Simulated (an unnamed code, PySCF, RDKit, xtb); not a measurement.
# Isomers of C2H5FO2Si, a sample narrowed down

A sample of isomers of C2H5FO2Si is drawn. Aim: find which of them has the lowest free energy at 298.15 K, then its properties. The sample is small against all isomers, and the most stable one of this formula need not be in it.

Plan: many cheap relaxations first (GFN2-xTB), then density-functional screening, relaxation at PBE0-D3(BJ)/def2-SVP, vibrations (at GFN2-xTB) and a final energy. The numbers are computed, not measured.

### 1 Drawing up candidates

Isomers were taken from a list of plausible structures; this is a sample, not all of them. That gives 10 candidates.

| label | SMILES | spin |
| --- | --- | --- |
| c138 | CC(=O)O[SiH2]F | singlet |
| c151 | O=C(O)C[SiH2]F | singlet |
| c171 | COC(=O)[SiH2]F | singlet |
| c241 | O[SiH2]O/C=C/F | singlet |
| c490 | O=CCO[SiH2]F | singlet |
| c557 | CO[Si@H](F)C=O | singlet |
| c587 | C[Si@H](F)OC=O | singlet |
| c768 | O=COC[SiH2]F | singlet |
| c776 | O=C(O)[C@H](F)[SiH3] | singlet |
| c823 | O=CO[SiH2]CF | singlet |

Candidates are built by distance geometry, with a force field where one applies, in up to four conformers (letters a to d).

Q: Predict the outcome of this search (final energies at CCSD(T)/def2-SVP + MP2/def2-TZVPP - MP2/def2-SVP).

| quantity | value |
| --- | --- |
| lowest structure found | C[Si@H](F)OC=O, singlet |
| next finalist | CC(=O)O[SiH2]F, singlet, 4.5 kcal/mol higher in G |
| share at equilibrium, among the finalists | 100.0 % |
| dipole moment (PBE0/def2-SVPD) | 0.83 D |
| HOMO energy (PBE0/def2-SVPD) | -8.75 eV |
| LUMO energy (PBE0/def2-SVPD) | -0.55 eV |
| HOMO–LUMO gap (PBE0/def2-SVPD) | 8.21 eV |
| lowest excitation (TD-PBE0/def2-SVPD) | 5.79 eV (f = 0.001) |
| strongest of the states computed, same level | 8.75 eV (f = 0.071) |
| lowest triplet excitation, same level, Tamm-Dancoff | 5.21 eV |
| vertical ionisation energy | 11.08 eV |
| vertical electron affinity | -1.34 eV (unbound: the value depends on the basis) |
| vertical triplet less singlet | +5.17 eV |

The search ends on `C[Si@H](F)OC=O`. The margin of 4.5 kcal/mol over the next finalist is beyond the usual error of the last level; it says nothing of structures that weren't ranked. HF/STO-3G, r2SCAN-D4/def2-SVP, PBE0-D3(BJ)/def2-SVP, HF/def2-SVP and MP2/def2-SVP already put its bonding pattern lowest among the structures in one piece; GFN2-xTB favours the singlet CC(=O)O[SiH2]F. The search is not exhaustive (a finite list of starts, one conformer a finalist), so a lower isomer can't be ruled out. Only 10 drawn patterns were tried, so whole families of isomers are missing, and the result ranks this sample alone. The lowest isomer need not be the one that is made and kept in a bottle, which depends on barriers.
